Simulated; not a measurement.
# Mg2Au: which structure is lowest

Which of 2 starting structures gives the lowest energy for Mg2Au? Each is relaxed alike.

Method: DFT PBE, scalar-relativistic, plane waves, PAW.

**1. The system as given**

The structure is tetragonal, space group I4_1/amd (No. 141). Conventional cell: a = 4.529 Å, b = 4.529 Å, c = 11.383 Å, α = 90.00°, β = 90.00°, γ = 90.00°. Around Mg (site symmetry 2mm) lie 3 Au at 2.32 to 2.35 Å. Au (site symmetry -4m2) has 6 Mg at 2.32 to 2.35 Å as nearest neighbours.

Coordinates:

```cif
data_structure
_symmetry_space_group_name_H-M 'P 1'
_symmetry_Int_Tables_number 1
_cell_length_a 6.5305
_cell_length_b 6.5305
_cell_length_c 6.5305
_cell_angle_alpha 139.426
_cell_angle_beta 139.426
_cell_angle_gamma 58.726
_cell_volume 116.72
loop_
_atom_site_label
_atom_site_type_symbol
_atom_site_fract_x
_atom_site_fract_y
_atom_site_fract_z
_atom_site_occupancy
Mg1 Mg 0.20660 0.20660 0.00000 1
Mg2 Mg 0.95660 0.45660 0.50000 1
Mg3 Mg 0.54340 0.04340 0.50000 1
Mg4 Mg 0.79340 0.79340 0.00000 1
Au1 Au 0.00000 0.00000 0.00000 1
Au2 Au 0.75000 0.25000 0.50000 1
```

This is candidate A: anti-anatase type (I4_1/amd, No. 141).

**2. A first look at the start (candidate A)**

File input.yaml:

```yaml
crystal:
  lattice:
    - [-2.264294368, 2.264294368, 5.6915446809]
    - [2.264294368, -2.264294368, 5.6915446809]
    - [2.264294368, 2.264294368, -5.6915446809]
  atoms:
    - { symbol: Mg, position: [0.2066, 0.2066, 0.0] }
    - { symbol: Mg, position: [0.9566, 0.4566, 0.5] }
    - { symbol: Mg, position: [0.5434, 0.0434, 0.5] }
    - { symbol: Mg, position: [0.7934, 0.7934, 0.0] }
    - { symbol: Au, position: [0.0, 0.0, 0.0] }
    - { symbol: Au, position: [0.75, 0.25, 0.5] }
basis:
  ecutwfc: 420
kpoints:
  mp_grid: { grid: [6, 6, 6] }
hamiltonian:
  xc: pbe
scf:
  occupations: { method: gaussian, width: 0.1 }
  lower_state_search: "off"
output:
  forces: true
  stress: true
  eigenvalues: true
```

Started as:

```console
$ dft run input.yaml --threads 1 --pin off --max-ram 2560MiB --backend cpu --events-out ev --progress --plain --runs-dir out
```

What it wrote, shortened:

```text
Warning: RAYON_NUM_THREADS=1 ignored (pool sized by the plan → 1); use --threads N
[...]
Pseudopotentials: kind: paw
Pseudopotential: Mg, paw, valence charge 10, recommended cutoff 420 eV (normal), Mg.paw
Pseudopotential: Au, paw, valence charge 19, recommended cutoff 420 eV (normal), Au.paw
Functional definition: PBE
[...]
Crystal: 6 atoms, lattice volume = 116.723 Å³
Basis set: ecut = 420 eV, 2299 PW (Γ), FFT grids on a1+a3, a2+a3, a3, exchange–correlation on 64×64×90 points (8 copies of the dense FFT grid, shifted against one another)
Bands: 47, of which v1, the nominal top of the filled ones, is band 39 counted from 1 (38 counted from 0)
Symmetry: 16 space group operations
[...]
SCF converged after 6 iterations
Free energy (F): -33990.395382 eV
[...]
E sigma→0 (E₀):  -33990.388400 eV
Entropy (-TS):   -0.013965 eV (-2.327 meV/atom)
Fermi energy:    10.622724 eV
[...]
--- Forces (eV/Å), atoms counted from 1 ---
  atom   1  Mg     0.00000000     0.00000000     1.55762032
  atom   2  Mg     0.00000000     0.00000000     1.55762032
  atom   3  Mg     0.00000000    -0.00000000    -1.55762032
  atom   4  Mg    -0.00000000     0.00000000    -1.55762032
  atom   5  Au     0.00000000     0.00000000     0.00000000
  atom   6  Au    -0.00000000     0.00000000     0.00000000
[...]
--- Stress (GPa, compression-positive) ---
       36.686545       0.000000       0.000000
        0.000000      36.686545       0.000000
        0.000000       0.000000      35.660104
  P = ⅓ Tr σ = 36.3444 GPa (363.444 kbar)
--- Band table (eV; the first three rows and the last of 30) ---
[...]
```

It took 9.9 s on 1 thread of Intel Xeon at 2.70GHz, shared host; peak memory 0.44 GiB.

The probe gives pressure 36.3 GPa, largest force 1.56 eV/Å, gap on this mesh none (metal). Stress or forces are large, so a loose relaxation on a coarse mesh comes first.

(Part 1 of 4 ends here.)
